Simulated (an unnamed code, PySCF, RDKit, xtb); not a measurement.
# Which structure has the formula CH4Be?

Given the formula CH4Be and nothing else, which arrangement of the atoms is the most stable in the gas at 298.15 K, and what are its properties?

The funnel: GFN2-xTB relaxations, single points with a density functional, relaxations at r2SCAN-D4/def2-TZVP, harmonic vibrations, and a last energy at a higher level. All values are calculated.

6 further runs of the same task are left out: 6 set aside as unsound or not needed.

## (1) Possible bonding patterns

All bonding patterns within simple valence rules are listed by program: one Lewis structure each, at most two rings and one unusual centre or charged pair. O–O, O–halogen and N–halogen bonds and N–N–N chains are not drawn. That gives 1 candidate.

```tsv
label	SMILES	spin
c803	[BeH][CH3]	singlet
```

Candidates are built by distance geometry, with a force field where one applies, in up to four conformers (letters a to d). 9 starts with atoms placed at random are added, to find patterns that the rules miss.

## (2) Search with GFN2-xTB

All 10 starts are relaxed the same way. One of them, c803a (enumerated, embedded by distance geometry and UFF), in full:

The input, start.xyz:

```xyz
6
c803a
C     -1.663450     0.361616     1.306779
Be    -2.227527    -0.869467     0.629632
H     -2.394381    -1.271335    -0.102619
H     -0.696255     0.024111     1.859107
H     -2.420241     0.611182     2.113235
H     -1.312382     1.281113     0.802260
```

Launch:

```sh
$ xtb start.xyz --gfn 2 --opt
```

Log, shortened:

```text
* xtb version 6.7.1
[...]
          :  # basis functions                  12          :
[...]
          :  # electrons                        10          :
[...]
          :  Hamiltonian                  GFN2-xTB          :
[...]
          :  net charge                          0          :
          :  unpaired electrons                  0          :
[...]
   *** convergence criteria satisfied after 19 iterations ***
[...]
   *** GEOMETRY OPTIMIZATION CONVERGED AFTER 16 ITERATIONS ***
[...]
   *** convergence criteria satisfied after 3 iterations ***
[...]
         ::                     SUMMARY                     ::
         :::::::::::::::::::::::::::::::::::::::::::::::::::::
         :: total energy              -4.835121472625 Eh    ::
         :: gradient norm              0.000761588350 Eh/a0 ::
         :: HOMO-LUMO gap              5.122033229230 eV    ::
         ::.................................................::
         :: SCC energy                -4.903037621293 Eh    ::
         :: -> isotropic ES           -0.026407017444 Eh    ::
         :: -> anisotropic ES          0.005101093968 Eh    ::
         :: -> anisotropic XC         -0.003506881580 Eh    ::
         :: -> dispersion             -0.001351323531 Eh    ::
         :: repulsion energy           0.067916148668 Eh    ::
         :: add. restraining           0.000000000000 Eh    ::
         :: total charge              -0.000000000000 e     ::
         :::::::::::::::::::::::::::::::::::::::::::::::::::::
[...]
         5        2.0000           -0.3725947             -10.1388 (HOMO)
         6                         -0.1843634              -5.0168 (LUMO)
[...]
     #   Z          covCN         q      C6AA      α(0)
     1   6          3.611    -0.292    27.176     7.527
     2   4          1.724     0.480    14.268     8.798
     3   1          0.886    -0.231    13.478     5.746
     4   1          0.924     0.014     2.827     2.629
     5   1          0.924     0.014     2.819     2.626
     6   1          0.924     0.015     2.818     2.625
[...]
     #   Z sym  total        # sym  WBO       # sym  WBO       # sym  WBO
 ---------------------------------------------------------------------------
     1   6      3.875 --     2      0.978     5      0.964     6      0.964
                             4      0.963
     2   4      2.015 --     1      0.978     3      0.937
     3   1      0.947 --     2      0.937
     4   1      1.000 --     1      0.963
     5   1      1.000 --     1      0.964
     6   1      1.000 --     1      0.964
 ---------------------------------------------------------------------------
[...]
molecular dipole:
                 x           y           z       tot (Debye)
 q only:       -0.080      -0.157      -0.129
   full:        0.086       0.185       0.161       0.661
molecular quadrupole (traceless):
[...]
          | TOTAL ENERGY               -4.835121472625 Eh   |
          | GRADIENT NORM               0.000761588350 Eh/α |
          | HOMO-LUMO GAP               5.122033229230 eV   |
           -------------------------------------------------
[...]
```

## (3) What the search left

10 of the 10 relaxations converged; 7 ended on a minimum already found. 3 distinct structures remain:

```tsv
label	start	SMILES after	spin	energy (kcal/mol)	note
c013	random and drawn	[BeH][CH3]	singlet	0.0	
c360	random	[Be].[CH4] ‡	singlet	62.7	loosely bound
c169	random	[BeH][CH].[H][H] ‡	singlet	121.0	fell apart
```

‡ marks the bonded skeleton alone, with all bonds drawn single: no Lewis structure was assigned that passes a check against the bond lengths.

## (4) Single points on the low minima

A choice of the minima (the low ones first, few conformers of a pattern, up to a cap) and the lowest that fell apart get a single point at r2SCAN-D4/def2-SVP on the tight-binding geometry, and one at HF/STO-3G for comparison. The lowest singlets are also tried as triplets at the same geometry (label ending in t). The first, c013:

The input, input.yaml:

```yaml
crystal:
  periodic: [false, false, false]
  atoms:
    - {symbol: C, position_ang: [0.369447, -0.910997, 1.132100]}
    - {symbol: Be, position_ang: [-0.906122, 0.250350, 1.097370]}
    - {symbol: H, position_ang: [0.716972, -1.169671, 2.134241]}
    - {symbol: H, position_ang: [0.113571, -1.872128, 0.680454]}
    - {symbol: H, position_ang: [1.274464, -0.599551, 0.605668]}
    - {symbol: H, position_ang: [-1.854303, 1.108927, 1.066857]}
basis:
  gaussian:
    orbitals: def2-SVP
hamiltonian:
  xc: r2scan
  dispersion: d4
scf:
  lower_state_search: "off"
```

Launch:

```sh
$ dft run input.yaml --threads 1 --pin off --max-ram 2610MiB --events-out events.jsonl --progress --plain --runs-dir runs
```

Log:

```text
Warning: RAYON_NUM_THREADS=1 ignored (pool sized by the plan → 1); use --threads N
Functional definition: r2SCAN
  name "r2SCAN"
  parameter k0 = 0.174
  parameter k1 = 0.065
  parameter a1 = 4.9479
  exchange = r2scan_x(k0 = k0, k1 = k1, a1 = a1)
  correlation = r2scan_c
these checks for a lower state are left out or cut short: stability, starts, cluster_reference, orbital_swaps, neighbouring_geometries, increment
524 factors; their error is unknown
mean field evaluation 1: about -1494.4377 eV, gradient 5.0e1 eV
mean field evaluation 2: about -1490.0035 eV, gradient 6.0e1 eV
mean field evaluation 4: about -1500.6879 eV, gradient 5.1e-1 eV
mean field evaluation 8: about -1500.6690 eV, gradient 9.2e-3 eV
mean field -1500.66901979 eV, -55.1485692873 hartree, gradient 4.6e-6 eV, S^2 0.000000; 0 other end points of the search recorded, 0 dependent functions left out
reference -1500.66903207 eV, -55.1485697386 hartree; 7, 7 occupied and 36, 36 virtual orbitals, 524 factors
Total energy: -1500.68218306 eV, -55.1490530285 hartree
Checks for a lower state left out: stability, starts, cluster_reference, orbital_swaps, neighbouring_geometries, increment
```

Run time: 0.78 s. Hardware: 1 thread of Arm Neoverse V1, shared host.

Relative energies in kcal/mol, each column from its lowest structure that stays in one piece:

```tsv
label	SMILES	spin	GFN2-xTB	HF/STO-3G	r2SCAN-D4/def2-SVP
c013	[BeH][CH3]	singlet	0.0	0.0	0.0
c360	[Be].[CH4] ‡	singlet	62.7	85.0	63.0
c360t	[Be].[CH4] ‡	triplet	–	–	88.1
c013t	[BeH][CH3]	triplet	–	–	134.8
c169	[BeH][CH].[H][H] ‡	singlet	121.0	146.4	134.9
```

‡ marks the bonded skeleton alone, with all bonds drawn single: no Lewis structure was assigned that passes a check against the bond lengths.

## (5) Third filter: density-functional geometries

3 candidates are relaxed at r2SCAN-D4/def2-TZVP (chosen among the lowest in one piece, with other spins of them). The first, c013:

Changes to input.yaml since step 4:

```diff
@@ -11,3 +11,3 @@
   gaussian:
-    orbitals: def2-SVP
+    orbitals: def2-TZVP
 hamiltonian:
@@ -15,2 +15,4 @@
   dispersion: d4
+relax:
+  f_tol: 0.003
 scf:
```

Launch:

```sh
$ dft run input.yaml --threads 1 --pin off --max-ram 2610MiB --events-out events.jsonl --progress --plain --runs-dir runs
```

Log, shortened:

```text
Warning: RAYON_NUM_THREADS=1 ignored (pool sized by the plan → 1); use --threads N
[...]
Functional definition: r2SCAN
  name "r2SCAN"
[...]
497 factors; their error is unknown
[...]
mean field -1502.38213784 eV, -55.2115252146 hartree, gradient 3.7e-6 eV, S^2 0.000000; 0 other end points of the search recorded, 0 dependent functions left out
[...]
reference -1502.38215117 eV, -55.2115257042 hartree; 7, 7 occupied and 67, 67 virtual orbitals, 497 factors
relax step   1: F+E_penalty+E_count = -1502.39528883 eV  Δ(F+E_penalty+E_count) = +0.000e0 eV  max|allowed force component| = 1.366e0 eV/Å  Δτ_max = 0.0000 Å  (14 SCF iters, accepted)
[...]
relax step   3: F+E_penalty+E_count = -1502.46028716 eV  Δ(F+E_penalty+E_count) = -5.067e-3 eV  max|allowed force component| = 9.152e-3 eV/Å  Δτ_max = 0.0162 Å  (19 SCF iters, accepted)
[...]
relax step   4: F+E_penalty+E_count = -1502.46029652 eV  Δ(F+E_penalty+E_count) = -9.355e-6 eV  max|allowed force component| = 1.626e-3 eV/Å  Δτ_max = 0.0009 Å  (12 SCF iters, accepted)
Total energy: -1502.46031026 eV, -55.2143979979 hartree
Atom 0 at     0.376824    -0.918036     1.131505 Å, force     0.001015    -0.001626    -0.001233 eV/Å
Atom 1 at    -0.861655     0.208134     1.096965 Å, force    -0.000078    -0.000001    -0.000119 eV/Å
Atom 2 at     0.698164    -1.151063     2.153059 Å, force    -0.000611     0.000577    -0.000941 eV/Å
Atom 3 at     0.085398    -1.869071     0.671218 Å, force     0.000753     0.001580     0.000991 eV/Å
Atom 4 at     1.267698    -0.571698     0.595213 Å, force    -0.001332    -0.000486     0.000987 eV/Å
Atom 5 at    -1.852400     1.108664     1.068730 Å, force     0.000252    -0.000042     0.000316 eV/Å
Dipole moment:     0.103097    -0.093670     0.003002 e Å
Checks for a lower state left out: stability, starts, cluster_reference, orbital_swaps, neighbouring_geometries, increment
```

Run time: 5.1 s. Hardware: 1 thread of Arm Neoverse V1, shared host.

Energy change by step (eV): 0.0000, -0.0599, -0.0650, -0.0650.

After the run. Bond lengths: C1–Be2 1.674 Å, C1–H3 1.096 Å, C1–H4 1.096 Å, C1–H5 1.096 Å, Be2–H6 1.339 Å. Angles: C1–Be2–H6 180.0°, Be2–C1–H3 112.3°, Be2–C1–H4 112.2°, Be2–C1–H5 112.2°, H3–C1–H4 106.6°, H3–C1–H5 106.6°, H4–C1–H5 106.5°.

## (6) Ranking at r2SCAN-D4/def2-TZVP

```tsv
label	spin	r2SCAN-D4/def2-SVP (kcal/mol)	r2SCAN-D4/def2-TZVP, relaxed (kcal/mol)	time	note
c013	singlet	0.0	0.0	5.1 s	
c360	singlet	63.0	41.7	20 s	fell apart ([Be].[CH4] ‡)
c360t	triplet	88.1	83.5	46 s	rearranged to [H]1[Be][CH3]1 ‡
```

‡ marks the bonded skeleton alone, with all bonds drawn single: no Lewis structure was assigned that passes a check against the bond lengths.

c013: Bond lengths: C1–Be2 1.674 Å, C1–H3 1.096 Å, C1–H4 1.096 Å, C1–H5 1.096 Å, Be2–H6 1.339 Å. Angles: C1–Be2–H6 180.0°, Be2–C1–H3 112.3°, Be2–C1–H4 112.2°, Be2–C1–H5 112.2°, H3–C1–H4 106.6°, H3–C1–H5 106.6°, H4–C1–H5 106.5°.

c360: Bond lengths: C1–H3 1.089 Å, C1–H4 1.089 Å, C1–H5 1.089 Å, C1–H6 1.089 Å. Angles: H3–C1–H4 109.5°, H3–C1–H5 109.5°, H3–C1–H6 109.5°, H4–C1–H5 109.5°, H4–C1–H6 109.5°, H5–C1–H6 109.5°.

c360t: Bond lengths: C1–H3 1.095 Å, C1–H4 1.231 Å, Be2–H4 1.475 Å, C1–H5 1.089 Å, C1–H6 1.089 Å. Angles: C1–H4–Be2 95.3°, H3–C1–H4 91.4°, H3–C1–H5 109.2°, H3–C1–H6 109.2°, H4–C1–H5 116.7°, H4–C1–H6 116.8°, H5–C1–H6 111.3°.

## (7) Are they minima? Harmonic frequencies

The lowest few in one piece go on as finalists (c360 drops out). Harmonic vibrations at r2SCAN-D4/def2-TZVP test each finalist and give the zero-point energy and the thermal terms. The first, c013:

The input, input.yaml:

```yaml
crystal:
  periodic: [false, false, false]
  atoms:
    - symbol: C
      position_ang: [0.376824, -0.918036, 1.131505]
    - symbol: Be
      position_ang: [-0.861655, 0.208134, 1.096965]
    - symbol: H
      position_ang: [0.698164, -1.151063, 2.153059]
    - symbol: H
      position_ang: [0.085398, -1.869071, 0.671218]
    - symbol: H
      position_ang: [1.267698, -0.571698, 0.595213]
    - symbol: H
      position_ang: [-1.852400, 1.108664, 1.068730]
basis:
  gaussian:
    orbitals: def2-TZVP
hamiltonian:
  xc: {name: r2SCAN}
  dispersion: d4
phonons: {}
scf:
  lower_state_search: off
```

Launch:

```sh
$ dft run input.yaml --threads 1 --pin off --max-ram 2610MiB --events-out events.jsonl --progress --plain --runs-dir runs
```

Log, shortened:

```text
Warning: RAYON_NUM_THREADS=1 ignored (pool sized by the plan → 1); use --threads N
Functional definition: r2SCAN
  name "r2SCAN"
[...]
497 factors; their error is unknown
[...]
mean field -1502.44718886 eV, -55.2139157952 hartree, gradient 8.1e-6 eV, S^2 0.000000; 0 other end points of the search recorded, 0 dependent functions left out
[...]
reference -1502.44720260 eV, -55.2139163002 hartree; 7, 7 occupied and 67, 67 virtual orbitals, 497 factors
[...]
497 factors; their error is unknown
mean field -1502.44706813 eV, -55.2139113587 hartree, gradient 2.4e-6 eV, S^2 0.000000; 0 other end points of the search recorded, 0 dependent functions left out
[...]
reference -1502.44708187 eV, -55.2139118635 hartree; 7, 7 occupied and 67, 67 virtual orbitals, 497 factors
[...]
497 factors; their error is unknown
[...]
reference -1502.44719931 eV, -55.2139161792 hartree; 7, 7 occupied and 67, 67 virtual orbitals, 497 factors
Total energy: -1502.46031027 eV, -55.2143979982 hartree
Atom 0 at     0.376824    -0.918036     1.131505 Å, force     0.001015    -0.001642    -0.001268 eV/Å
Atom 1 at    -0.861655     0.208134     1.096965 Å, force    -0.000079     0.000004    -0.000122 eV/Å
Atom 2 at     0.698164    -1.151063     2.153059 Å, force    -0.000603     0.000570    -0.000916 eV/Å
Atom 3 at     0.085398    -1.869071     0.671218 Å, force     0.000756     0.001595     0.001000 eV/Å
Atom 4 at     1.267698    -0.571698     0.595213 Å, force    -0.001339    -0.000484     0.000990 eV/Å
Atom 5 at    -1.852400     1.108664     1.068730 Å, force     0.000250    -0.000042     0.000317 eV/Å
Dipole moment:     0.103097    -0.093671     0.003002 e Å
Vibrations: 423.08 423.10 725.63 725.67 866.81 1227.93 1436.42 1436.45 2122.09 3009.02 3081.15 3081.50 cm⁻¹, zero-point energy 1.150501 eV
Checks for a lower state left out: stability, starts, cluster_reference, orbital_swaps, neighbouring_geometries, increment
```

It took 41 s on 1 thread of Arm Neoverse V1, shared host.

## (8) Thermal terms of the finalists

At 298.15 K and 1 atm, ideal gas, rigid rotor and harmonic oscillator:

```tsv
label	SMILES	spin	point group	lowest mode (cm⁻¹)	zero-point (kcal/mol)	G − E (kcal/mol)
c013	[BeH][CH3]	singlet	C3v	423	26.5	13.0
c360t	[H]1[Be][CH3]1 ‡	triplet	Cs	277	26.8	11.7
```

‡ marks the bonded skeleton alone, with all bonds drawn single: no Lewis structure was assigned that passes a check against the bond lengths.

## (9) Last filter: a higher level

Single points at CCSD(T)/def2-TZVPP on the refined geometries decide the order.

c013, CCSD(T)/def2-TZVPP:

The input, input.yaml:

```yaml
basis:
  gaussian:
    orbitals: def2-TZVPP
crystal:
  periodic: [false, false, false]
  atoms:
    - {symbol: C, position_ang: [0.376824, -0.918036, 1.131505]}
    - {symbol: Be, position_ang: [-0.861655, 0.208134, 1.096965]}
    - {symbol: H, position_ang: [0.698164, -1.151063, 2.153059]}
    - {symbol: H, position_ang: [0.085398, -1.869071, 0.671218]}
    - {symbol: H, position_ang: [1.267698, -0.571698, 0.595213]}
    - {symbol: H, position_ang: [-1.852400, 1.108664, 1.068730]}
correlation:
  method: ccsd_t
  frozen_orbitals: {H: 0, Be: 0, C: 1}
```

Launch:

```sh
$ dft run input.yaml --threads 1 --pin off --max-ram 2610MiB --events-out events.jsonl --progress --plain --runs-dir runs
```

Log, shortened:

```text
Warning: RAYON_NUM_THREADS=1 ignored (pool sized by the plan → 1); use --threads N
Functional definition: HF
  name "HF"
[...]
635 factors; integrals over basis functions are off by at most 1.1e-3 eV
[...]
mean field -1492.19399138 eV, -54.8371177377 hartree, gradient 1.0e-6 eV, S^2 0.000000; 0 other end points of the search recorded, 0 dependent functions left out
1 core orbitals not correlated: weight in the atoms' cores, before any rotation towards them, 1.000 or more for the frozen orbitals, at most 0.000 for the correlated occupied ones
reference -1492.19399138 eV, -54.8371177377 hartree; 6, 6 occupied and 99, 99 virtual orbitals, 635 factors
second order -7.11250521 eV of doubles, -0.00000000 eV of singles
cycle   1  -7.67836564 eV  change   -5.7e-1 eV  update   5.3e-2
[...]
cycle   8  -7.90361532 eV  change    3.3e-6 eV  update   8.7e-6
perturbative correction -0.21864060 eV, -0.0080348939 hartree
Total energy: -1500.31624730 eV, -55.1356051375 hartree
```

Wall time 4.2 s (1 thread of Arm Neoverse V1, shared host); peak memory 0.38 GiB.

## (10) c360t at CCSD(T)/def2-TZVPP

The input, input.yaml:

```yaml
crystal:
  periodic: [false, false, false]
  atoms:
    - {symbol: C, position_ang: [0.722357, -0.266195, 0.231182]}
    - {symbol: Be, position_ang: [0.021636, -0.415063, 2.106787]}
    - {symbol: H, position_ang: [1.685730, -0.151474, -0.276959]}
    - {symbol: H, position_ang: [1.269423, -0.261691, 1.334395]}
    - {symbol: H, position_ang: [0.088727, 0.587377, -0.005037]}
    - {symbol: H, position_ang: [0.260457, -1.200905, -0.083177]}
basis:
  gaussian:
    orbitals: def2-TZVPP
magnetization:
  spin_polarized: true
  initial_magnetization: 2
correlation:
  method: ccsd_t
  frozen_orbitals: {H: 0, Be: 0, C: 1}
scf:
  omitted_lower_state_checks: [cluster_reference]
```

Launch:

```sh
$ dft run input.yaml --threads 1 --pin off --max-ram 2610MiB --events-out events.jsonl --progress --plain --runs-dir runs
```

Log, shortened:

```text
Warning: RAYON_NUM_THREADS=1 ignored (pool sized by the plan → 1); use --threads N
Functional definition: HF
  name "HF"
[...]
640 factors; integrals over basis functions are off by at most 9.6e-4 eV
[...]
mean field -1488.68732470 eV, -54.7082501143 hartree, gradient 1.4e-6 eV, S^2 2.002691; 4 other end points of the search recorded, 0 dependent functions left out
1 core orbitals not correlated: weight in the atoms' cores, before any rotation towards them, 1.000 or more for the frozen orbitals, at most 0.000 for the correlated occupied ones
reference -1488.68732470 eV, -54.7082501143 hartree; 7, 5 occupied and 98, 100 virtual orbitals, 640 factors
second order -6.67905026 eV of doubles, -0.00000000 eV of singles
cycle   1  -7.18649236 eV  change   -5.1e-1 eV  update   5.7e-2
[...]
cycle  10  -7.41153857 eV  change   -5.1e-6 eV  update   1.2e-5
perturbative correction -0.22187938 eV, -0.0081539169 hartree
Total energy: -1496.32074266 eV, -54.9887730501 hartree
Checks for a lower state left out: cluster_reference
```

Wall time 15 s (1 thread of Arm Neoverse V1, shared host); peak memory 0.79 GiB.

## (11) The ranking

Energies in kcal/mol from c013; G adds the thermal terms to the CCSD(T)/def2-TZVPP energy.

```tsv
label	SMILES	spin	r2SCAN-D4/def2-TZVP	HF/def2-TZVPP	MP2/def2-TZVPP	CCSD(T)/def2-TZVPP	G	share at equilibrium	T1
c013	[BeH][CH3]	singlet	0.0	0.0	0.0	0.0	0.0	100.0 %	0.008
c360t	[H]1[Be][CH3]1 ‡	triplet	83.5	80.9	90.9	92.1	90.8	< 0.1 %	0.014
```

‡ marks the bonded skeleton alone, with all bonds drawn single: no Lewis structure was assigned that passes a check against the bond lengths.

Lowest found: c013, `[BeH][CH3]`, a singlet of point group C3v. Bond lengths: C1–Be2 1.674 Å, C1–H3 1.096 Å, C1–H4 1.096 Å, C1–H5 1.096 Å, Be2–H6 1.339 Å. Angles: C1–Be2–H6 180.0°, Be2–C1–H3 112.3°, Be2–C1–H4 112.2°, Be2–C1–H5 112.2°, H3–C1–H4 106.6°, H3–C1–H5 106.6°, H4–C1–H5 106.5°.

```xyz
6

C     0.3768   -0.9180    1.1315
Be   -0.8617    0.2081    1.0970
H     0.6982   -1.1511    2.1531
H     0.0854   -1.8691    0.6712
H     1.2677   -0.5717    0.5952
H    -1.8524    1.1087    1.0687
```

## (12) Density, orbitals and dipole (PBE0/def2-TZVPD)

The input, input.yaml:

```yaml
basis:
  gaussian:
    orbitals: def2-TZVPD
crystal:
  periodic: [false, false, false]
  atoms:
    - {symbol: C, position_ang: [0.376824, -0.918036, 1.131505]}
    - {symbol: Be, position_ang: [-0.861655, 0.208134, 1.096965]}
    - {symbol: H, position_ang: [0.698164, -1.151063, 2.153059]}
    - {symbol: H, position_ang: [0.085398, -1.869071, 0.671218]}
    - {symbol: H, position_ang: [1.267698, -0.571698, 0.595213]}
    - {symbol: H, position_ang: [-1.852400, 1.108664, 1.068730]}
hamiltonian:
  xc: {name: PBE0}
output: {forces: true, orbitals: {seedname: orbitals}}
```

Launch:

```sh
$ dft run input.yaml --threads 1 --pin off --max-ram 2610MiB --events-out events.jsonl --progress --plain --runs-dir runs
```

Log, shortened:

```text
Warning: RAYON_NUM_THREADS=1 ignored (pool sized by the plan → 1); use --threads N
Functional definition: PBE0
  name "PBE0"
[...]
535 factors; their error is unknown
[...]
mean field -1501.33723420 eV, -55.1731257141 hartree, gradient 1.3e-5 eV, S^2 0.000000; 0 other end points of the search recorded, 0 dependent functions left out
[...]
reference -1501.33727130 eV, -55.1731270774 hartree; 7, 7 occupied and 88, 88 virtual orbitals, 535 factors
Total energy: -1501.33727130 eV, -55.1731270774 hartree
Atom 0 at     0.376824    -0.918036     1.131505 Å, force     0.039500    -0.036703    -0.000252 eV/Å
Atom 1 at    -0.861655     0.208134     1.096965 Å, force    -0.010045     0.009078    -0.000396 eV/Å
Atom 2 at     0.698164    -1.151063     2.153059 Å, force    -0.012143     0.011674     0.009067 eV/Å
Atom 3 at     0.085398    -1.869071     0.671218 Å, force    -0.016996     0.005452    -0.004062 eV/Å
Atom 4 at     1.267698    -0.571698     0.595213 Å, force    -0.007129     0.016508    -0.004853 eV/Å
Atom 5 at    -1.852400     1.108664     1.068730 Å, force     0.006813    -0.006009     0.000495 eV/Å
Dipole moment:     0.092601    -0.084126     0.002710 e Å
```

Wall time 1.4 s (1 thread of Arm Neoverse V1, shared host).

[end of part 1 of 2]
